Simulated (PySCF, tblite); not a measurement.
# C₄H₉FKO+, an ion with solvent molecules: infrared bands, interaction energy and NMR shifts, part 3 of 3

tblite 0.8.0 and PySCF 2.14.0. Atoms count from 0, parts from 1. Earlier steps stand in the parts before.

### Step 7. Interaction energy: PW6B95-D3(BJ)/6-31++G** K:def2-SVP

The job: settings as JSON, then the geometry in Å.

```
{"job": {"kind": "inter", "xc": "PW6B95", "basis": {"default": "6-31++G**", "K": "def2-SVP"}, "disp": "d3bj", "grid": 1}, "charge": 1, "multiplicity": 1, "parts": [{"atoms": "0-0", "charge": 1, "multiplicity": 1}, {"atoms": "1-13", "charge": 0, "multiplicity": 1}, {"atoms": "14-15", "charge": 0, "multiplicity": 1}]}
K     -0.909932    -0.768367    -0.457439
C     -2.815095     1.788666    -2.064867
C     -2.342144     0.953117    -3.269251
C     -2.778673    -0.472052    -2.900557
O     -2.884611    -0.479262    -1.481468
C     -3.533989     0.753487    -1.194076
H     -1.970518     2.230085    -1.529517
H     -3.485163     2.592015    -2.360010
H     -2.810512     1.276035    -4.195789
H     -1.260337     1.015351    -3.396443
H     -2.071920    -1.244329    -3.208835
H     -3.760545    -0.693108    -3.335773
H     -3.468884     0.953360    -0.123473
H     -4.589780     0.683205    -1.484493
F      1.016431    -0.473877    -1.725270
H      1.829333    -0.391259    -2.195261
```

With the program's defaults for keys left out, this is: PW6B95-D3(BJ)/6-31++G** K:def2-SVP interaction energy, counterpoise and uncorrected, gas phase.

Output:

```text
part 1, own basis, geometry of the cluster
final grid: 7240 points
cycle   1  E = -600.0977204480  dE =  1.132e-01  |g| = 2.011e-02  |ddm| = 1.102e+00
cycle   2  E = -600.0979354983  dE = -2.151e-04  |g| = 7.976e-04  |ddm| = 3.988e-02
cycle   3  E = -600.0979356877  dE = -1.894e-07  |g| = 2.587e-05  |ddm| = 1.874e-03
cycle   4  E = -600.0979356880  dE = -2.744e-10  |g| = 2.816e-07  |ddm| = 6.313e-05
converged SCF energy = -600.0979356880

part 2, own basis, geometry of the cluster
final grid: 45680 points
cycle   1  E = -232.6807099851  dE =  6.052e-01  |g| = 5.553e-01  |ddm| = 3.256e+00
cycle   2  E = -232.5990094322  dE =  8.170e-02  |g| = 8.610e-01  |ddm| = 1.584e+00
cycle   3  E = -232.7459608296  dE = -1.470e-01  |g| = 7.878e-02  |ddm| = 1.107e+00
cycle   4  E = -232.7470335491  dE = -1.073e-03  |g| = 3.481e-02  |ddm| = 1.039e-01
cycle   5  E = -232.7473276495  dE = -2.941e-04  |g| = 6.093e-03  |ddm| = 4.467e-02
cycle   6  E = -232.7473357573  dE = -8.108e-06  |g| = 5.923e-04  |ddm| = 1.122e-02
cycle   7  E = -232.7473358303  dE = -7.305e-08  |g| = 2.803e-04  |ddm| = 1.289e-03
cycle   8  E = -232.7473358506  dE = -2.027e-08  |g| = 4.408e-05  |ddm| = 4.694e-04
cycle   9  E = -232.7473358512  dE = -5.419e-10  |g| = 4.011e-06  |ddm| = 8.382e-05
converged SCF energy = -232.7473358512

part 3, own basis, geometry of the cluster
final grid: 7776 points
cycle   1  E = -100.5124468618  dE = -5.593e-02  |g| = 4.618e-01  |ddm| = 8.167e-01
cycle   2  E = -100.4799612485  dE =  3.249e-02  |g| = 6.696e-01  |ddm| = 6.333e-01
cycle   3  E = -100.5502289562  dE = -7.027e-02  |g| = 2.293e-02  |ddm| = 3.458e-01
cycle   4  E = -100.5503235079  dE = -9.455e-05  |g| = 2.500e-03  |ddm| = 1.162e-02
cycle   5  E = -100.5503245370  dE = -1.029e-06  |g| = 2.812e-04  |ddm| = 1.507e-03
cycle   6  E = -100.5503245514  dE = -1.435e-08  |g| = 1.336e-05  |ddm| = 1.622e-04
cycle   7  E = -100.5503245514  dE = -3.752e-11  |g| = 4.532e-07  |ddm| = 1.130e-05
converged SCF energy = -100.5503245514

part 1, own basis, relaxed alone: E = -600.0979356880 (as before)

part 2, own basis, relaxed alone
final grid: 45680 points
cycle   1  E = -232.6814039420  dE =  6.240e-01  |g| = 5.551e-01  |ddm| = 3.232e+00
cycle   2  E = -232.6059377526  dE =  7.547e-02  |g| = 8.436e-01  |ddm| = 1.895e+00
cycle   3  E = -232.7462491117  dE = -1.403e-01  |g| = 7.597e-02  |ddm| = 1.396e+00
cycle   4  E = -232.7472402646  dE = -9.912e-04  |g| = 3.346e-02  |ddm| = 9.990e-02
cycle   5  E = -232.7475122202  dE = -2.720e-04  |g| = 6.074e-03  |ddm| = 4.571e-02
cycle   6  E = -232.7475203328  dE = -8.113e-06  |g| = 5.221e-04  |ddm| = 1.118e-02
cycle   7  E = -232.7475203882  dE = -5.540e-08  |g| = 2.616e-04  |ddm| = 1.249e-03
cycle   8  E = -232.7475204057  dE = -1.749e-08  |g| = 4.224e-05  |ddm| = 4.738e-04
cycle   9  E = -232.7475204062  dE = -4.868e-10  |g| = 3.963e-06  |ddm| = 7.976e-05
converged SCF energy = -232.7475204062

part 3, own basis, relaxed alone
final grid: 7776 points
cycle   1  E = -100.5132383619  dE = -4.945e-02  |g| = 4.608e-01  |ddm| = 8.214e-01
cycle   2  E = -100.4822087967  dE =  3.103e-02  |g| = 6.615e-01  |ddm| = 6.283e-01
cycle   3  E = -100.5505306021  dE = -6.832e-02  |g| = 2.285e-02  |ddm| = 3.418e-01
cycle   4  E = -100.5506242211  dE = -9.362e-05  |g| = 2.373e-03  |ddm| = 1.151e-02
cycle   5  E = -100.5506251477  dE = -9.266e-07  |g| = 2.730e-04  |ddm| = 1.472e-03
cycle   6  E = -100.5506251611  dE = -1.337e-08  |g| = 1.261e-05  |ddm| = 1.560e-04
cycle   7  E = -100.5506251611  dE = -3.337e-11  |g| = 4.885e-07  |ddm| = 1.084e-05
converged SCF energy = -100.5506251611

cluster
final grid: 60688 points
cycle   1  E = -933.4221764334  dE = -1.993e-02  |g| = 1.429e-01  |ddm| = 1.853e+00
cycle   2  E = -933.4211560367  dE =  1.020e-03  |g| = 1.701e-01  |ddm| = 7.019e-01
cycle   3  E = -933.4268837864  dE = -5.728e-03  |g| = 3.177e-02  |ddm| = 2.643e-01
cycle   4  E = -933.4270667430  dE = -1.830e-04  |g| = 4.265e-03  |ddm| = 5.318e-02
cycle   5  E = -933.4270700048  dE = -3.262e-06  |g| = 1.547e-03  |ddm| = 5.877e-03
cycle   6  E = -933.4270704447  dE = -4.399e-07  |g| = 2.848e-04  |ddm| = 2.041e-03
cycle   7  E = -933.4270704581  dE = -1.335e-08  |g| = 9.656e-05  |ddm| = 6.009e-04
cycle   8  E = -933.4270704601  dE = -2.020e-09  |g| = 1.277e-05  |ddm| = 1.385e-04
cycle   9  E = -933.4270704601  dE = -4.593e-11  |g| = 1.718e-06  |ddm| = 3.088e-05
converged SCF energy = -933.4270704601

part 1 in the basis of the cluster
final grid: 60688 points
cycle   1  E = -600.0998129949  dE = -1.877e-03  |g| = 3.977e-03  |ddm| = 7.072e-01
cycle   2  E = -600.0998184548  dE = -5.460e-06  |g| = 7.015e-04  |ddm| = 4.839e-02
cycle   3  E = -600.0998186018  dE = -1.470e-07  |g| = 5.478e-05  |ddm| = 8.699e-03
cycle   4  E = -600.0998186027  dE = -8.848e-10  |g| = 8.651e-05  |ddm| = 1.528e-03
cycle   5  E = -600.0998186038  dE = -1.145e-09  |g| = 6.595e-04  |ddm| = 1.128e-03
cycle   6  E = -600.0998186031  dE =  7.403e-10  |g| = 6.773e-05  |ddm| = 1.360e-03
cycle   7  E = -600.0998186031  dE = -4.320e-12  |g| = 6.794e-05  |ddm| = 7.347e-06
cycle   8  E = -600.0998186025  dE =  5.347e-10  |g| = 4.459e-05  |ddm| = 2.317e-03
cycle   9  E = -600.0998186025  dE =  2.137e-11  |g| = 4.400e-05  |ddm| = 1.175e-04
cycle  10  E = -600.0998186024  dE =  1.029e-10  |g| = 3.954e-05  |ddm| = 7.758e-04
cycle  11  E = -600.0998186024  dE =  5.048e-11  |g| = 3.276e-05  |ddm| = 6.018e-04
cycle  12  E = -600.0998186023  dE =  3.070e-11  |g| = 2.834e-05  |ddm| = 4.135e-04
converged SCF energy = -600.0998186023

part 2 in the basis of the cluster
final grid: 60688 points
cycle   1  E = -232.7478274260  dE = -5.006e-04  |g| = 1.652e-03  |ddm| = 7.745e-01
cycle   2  E = -232.7478283440  dE = -9.179e-07  |g| = 1.121e-03  |ddm| = 5.169e-02
cycle   3  E = -232.7478284828  dE = -1.388e-07  |g| = 7.073e-04  |ddm| = 3.200e-03
cycle   4  E = -232.7478285770  dE = -9.429e-08  |g| = 2.175e-04  |ddm| = 2.162e-03
cycle   5  E = -232.7478285777  dE = -6.490e-10  |g| = 3.170e-04  |ddm| = 8.044e-04
cycle   6  E = -232.7478285833  dE = -5.590e-09  |g| = 4.302e-04  |ddm| = 3.805e-04
cycle   7  E = -232.7478285801  dE =  3.197e-09  |g| = 2.586e-04  |ddm| = 2.983e-04
cycle   8  E = -232.7478285801  dE = -1.995e-11  |g| = 2.075e-04  |ddm| = 1.387e-04
cycle   9  E = -232.7478285802  dE = -6.963e-11  |g| = 2.148e-04  |ddm| = 8.820e-05
cycle  10  E = -232.7478285804  dE = -2.408e-10  |g| = 2.162e-04  |ddm| = 3.334e-05
cycle  11  E = -232.7478285788  dE =  1.582e-09  |g| = 1.691e-04  |ddm| = 2.287e-04
...
cycle 153  E = -232.7478285790  dE = -1.387e-11  |g| = 2.657e-04  |ddm| = 1.409e-05
cycle 154  E = -232.7478285792  dE = -1.486e-10  |g| = 2.503e-04  |ddm| = 4.369e-05
cycle 155  E = -232.7478285790  dE =  1.511e-10  |g| = 2.447e-04  |ddm| = 6.111e-05
cycle 156  E = -232.7478285786  dE =  4.306e-10  |g| = 2.055e-04  |ddm| = 1.065e-03
cycle 157  E = -232.7478285789  dE = -2.413e-10  |g| = 8.872e-05  |ddm| = 5.328e-04
cycle 158  E = -232.7478285800  dE = -1.189e-09  |g| = 1.091e-04  |ddm| = 3.946e-04
cycle 159  E = -232.7478285804  dE = -3.877e-10  |g| = 7.354e-05  |ddm| = 1.772e-04
cycle 160  E = -232.7478285796  dE =  8.399e-10  |g| = 2.086e-04  |ddm| = 8.633e-05
not converged; second-order solver
second-order solver failed: KeyError
SCF not converged, last energy = -232.7478285796

part 3 in the basis of the cluster
final grid: 60688 points
cycle   1  E = -100.5507907886  dE = -4.906e-04  |g| = 2.517e-03  |ddm| = 7.062e-01
cycle   2  E = -100.5507925568  dE = -1.768e-06  |g| = 2.117e-03  |ddm| = 3.248e-02
cycle   3  E = -100.5507931958  dE = -6.390e-07  |g| = 1.293e-03  |ddm| = 3.264e-03
cycle   4  E = -100.5507930974  dE =  9.845e-08  |g| = 5.820e-04  |ddm| = 1.636e-02
cycle   5  E = -100.5507932135  dE = -1.161e-07  |g| = 3.051e-04  |ddm| = 6.753e-03
cycle   6  E = -100.5507932454  dE = -3.193e-08  |g| = 1.929e-04  |ddm| = 3.506e-03
cycle   7  E = -100.5507932548  dE = -9.369e-09  |g| = 1.512e-04  |ddm| = 2.108e-03
cycle   8  E = -100.5507932546  dE =  1.735e-10  |g| = 1.473e-04  |ddm| = 1.860e-04
cycle   9  E = -100.5507932577  dE = -3.126e-09  |g| = 1.294e-04  |ddm| = 7.210e-04
cycle  10  E = -100.5507932599  dE = -2.161e-09  |g| = 1.123e-04  |ddm| = 5.475e-04
cycle  11  E = -100.5507932662  dE = -6.363e-09  |g| = 2.526e-04  |ddm| = 1.501e-03
...
cycle 153  E = -100.5507932673  dE =  1.532e-10  |g| = 5.514e-05  |ddm| = 4.395e-04
cycle 154  E = -100.5507932676  dE = -3.198e-10  |g| = 1.884e-04  |ddm| = 7.385e-04
cycle 155  E = -100.5507932667  dE =  9.101e-10  |g| = 5.047e-05  |ddm| = 7.301e-04
cycle 156  E = -100.5507932667  dE = -1.477e-11  |g| = 4.207e-05  |ddm| = 1.337e-03
cycle 157  E = -100.5507932665  dE =  1.915e-10  |g| = 4.663e-05  |ddm| = 6.498e-04
cycle 158  E = -100.5507932667  dE = -1.943e-10  |g| = 5.865e-05  |ddm| = 6.047e-04
cycle 159  E = -100.5507932672  dE = -4.874e-10  |g| = 1.889e-04  |ddm| = 3.877e-04
cycle 160  E = -100.5507932666  dE =  5.702e-10  |g| = 7.013e-05  |ddm| = 3.607e-04
not converged; second-order solver
second-order solver failed: KeyError
SCF not converged, last energy = -100.5507932666
```

Run time: 3.8 min. Hardware: 1 thread of Intel Xeon 6975P-C, shared host; peak memory 1.2 GiB.

Diagnosis: The job runs 9 SCFs, and not all converged: the worst ends at a gradient of 2.1e-04 after 160 cycles. Numbers from the part that failed are no properties of the molecule.

### Step 8. NMR shieldings: TPSS/pcSseg-1

Same as in step 7 but for these lines:

```diff
@@ -1,2 +1,2 @@
-{"job": {"kind": "inter", "xc": "PW6B95", "basis": {"default": "6-31++G**", "K": "def2-SVP"}, "disp": "d3bj", "grid": 1}, "charge": 1, "multiplicity": 1, "parts": [{"atoms": "0-0", "charge": 1, "multiplicity": 1}, {"atoms": "1-13", "charge": 0, "multiplicity": 1}, {"atoms": "14-15", "charge": 0, "multiplicity": 1}]}
+{"job": {"kind": "nmr", "xc": "TPSS", "basis": "pcSseg-1", "pop": false, "scf": {"diis": false, "max_cycle": 60}}, "charge": 1, "multiplicity": 1, "parts": [{"atoms": "0-0", "charge": 1, "multiplicity": 1}, {"atoms": "1-13", "charge": 0, "multiplicity": 1}, {"atoms": "14-15", "charge": 0, "multiplicity": 1}]}
 K     -0.909932    -0.768367    -0.457439
```

Level: GIAO TPSS/pcSseg-1 NMR shielding, non-relativistic, gas phase.

Output:

```text
final grid: 128672 points
cycle   1  E = -932.5090910765  dE =  6.704e-01  |g| = 8.434e-01  |ddm| = 3.406e+00
cycle   2  E = -932.2315619842  dE =  2.775e-01  |g| = 1.504e+00  |ddm| = 1.598e+00
cycle   3  E = -931.5249953512  dE =  7.066e-01  |g| = 2.650e+00  |ddm| = 2.348e+00
cycle   4  E = -923.6202607161  dE =  7.905e+00  |g| = 4.687e+00  |ddm| = 8.281e+00
cycle   5  E = -895.2155905160  dE =  2.840e+01  |g| = 1.425e+01  |ddm| = 1.162e+01
cycle   6  E = -826.2313625780  dE =  6.898e+01  |g| = 1.301e+01  |ddm| = 6.888e+01
cycle   7  E = -821.6535808775  dE =  4.578e+00  |g| = 2.200e+01  |ddm| = 6.994e+01
cycle   8  E = -734.5533986558  dE =  8.710e+01  |g| = 1.974e+01  |ddm| = 6.856e+01
cycle   9  E = -703.0146564520  dE =  3.154e+01  |g| = 2.340e+01  |ddm| = 6.843e+01
cycle  10  E = -369.0213610913  dE =  3.340e+02  |g| = 2.842e+01  |ddm| = 2.934e+01
[... 40 cycles left out ...]
cycle  51  E = -348.1496604417  dE =  1.197e+02  |g| = 4.184e+01  |ddm| = 2.821e+01
cycle  52  E = -467.8453059857  dE = -1.197e+02  |g| = 2.345e+01  |ddm| = 2.821e+01
cycle  53  E = -348.1496604417  dE =  1.197e+02  |g| = 4.184e+01  |ddm| = 2.821e+01
cycle  54  E = -467.8453059857  dE = -1.197e+02  |g| = 2.345e+01  |ddm| = 2.821e+01
cycle  55  E = -348.1496604417  dE =  1.197e+02  |g| = 4.184e+01  |ddm| = 2.821e+01
cycle  56  E = -467.8453059857  dE = -1.197e+02  |g| = 2.345e+01  |ddm| = 2.821e+01
cycle  57  E = -348.1496604417  dE =  1.197e+02  |g| = 4.184e+01  |ddm| = 2.821e+01
cycle  58  E = -467.8453059858  dE = -1.197e+02  |g| = 2.345e+01  |ddm| = 2.821e+01
cycle  59  E = -348.1496604417  dE =  1.197e+02  |g| = 4.184e+01  |ddm| = 2.821e+01
cycle  60  E = -467.8453059857  dE = -1.197e+02  |g| = 2.345e+01  |ddm| = 2.821e+01
SCF not converged, last energy = -467.8453059857
```

It took 1.8 min on 1 thread of Intel Xeon 6975P-C, shared host; peak memory 0.66 GiB.

Diagnosis: The SCF swings between two densities 119.70 Eh apart: plain iteration without DIIS overshoots. The remedy is to turn DIIS on. Numbers printed on the way are no properties of the molecule.

### Step 9. Comparing the runs

Energies in kcal/mol, with wall time:

| run | counterpoise | BSSE | electrostatic | Pauli | orbital | dispersion | time |
| --- | --- | --- | --- | --- | --- | --- | --- |
| PBE0-D3(BJ)/def2-SVPD | -20.16 | 2.71 | -48.00 | 46.25 | -18.48 | -2.64 | 82 s |
| revPBE-D3(BJ)/def2-SVPD | -15.82 | 3.11 | -46.75 | 52.81 | -19.33 | -5.66 | 56 s |

### Step 10. Results

This closing draws on all 3 parts.

```
                                                   quantity                                                         value
                                  binding energy (GFN2-xTB)  -45.94 kcal/mol (rough: tight binding is poor for bare ions)
                  strongest single infrared mode (GFN2-xTB)                                                      337 cm⁻¹
   interaction energy, counterpoise (PBE0-D3(BJ)/def2-SVPD)                                               -20.16 kcal/mol
                                        superposition error                                                 2.71 kcal/mol
                          binding energy (with deformation)                                               -19.59 kcal/mol
            ΔG of binding, 298 K, 1 atm (xTB thermal terms)                                                 -3.7 kcal/mol
                     13C shifts against TMS (PBE0/pcSseg-1)                                    71.1, 70.5, 26.8, 25.9 ppm
                      1H shifts against TMS (PBE0/pcSseg-1)      5.41, 4.18, 4.17, 3.97, 3.89, 2.51, 2.48, 1.85, 1.73 ppm
                     17O shifts against H2O (PBE0/pcSseg-1)                                                      88.6 ppm
                   19F shifts against CFCl3 (PBE0/pcSseg-1)                                                    -238.1 ppm
                            shieldings of K (PBE0/pcSseg-1)                                                 K0 1242.7 ppm
                            largest proton shift on binding                                                H15, +2.50 ppm
range of the interaction energy over the runs of this table                                     -20.16 to -15.82 kcal/mol
                                                       runs             7, of which 2 failed and 0 ended on unsound input
```

What this shows: In the one minimum found, at its xTB geometry, the leading contact, judged by the atoms' radii, is K0···O4 (bond, 2.24 Å). Further contacts there: K0···F14 (bond, 2.33 Å). No mode is imaginary at GFN2-xTB; the softest lies at 6 cm⁻¹. Of the attraction, electrostatic 69 %, orbital 27 %, dispersion 4 %; Pauli repulsion takes back 46.25 kcal/mol. Pairs sum to -22.75 kcal/mol; the many-body rest, +2.59, is anticooperative. With harmonic xTB thermal terms the free energy of binding in the gas phase is about -3.7 kcal/mol; soft modes make that rough. The geometry is that of tight binding, not a minimum at this level, so the binding values are rough. Tight binding gave -45.94 kcal/mol, far from this level. At PBE0/pcSseg-1: The widest tensor belongs to F14: span 126 ppm, with a paramagnetic part of -56 ppm. On binding (GIAO PBE0/pcSseg-1 NMR shielding, non-relativistic, gas phase), H15 moves most among the protons, 2.50 ppm downfield. The interaction energy runs from -20.16 (PBE0-D3(BJ)/def2-SVPD) to -15.82 kcal/mol (revPBE-D3(BJ)/def2-SVPD).
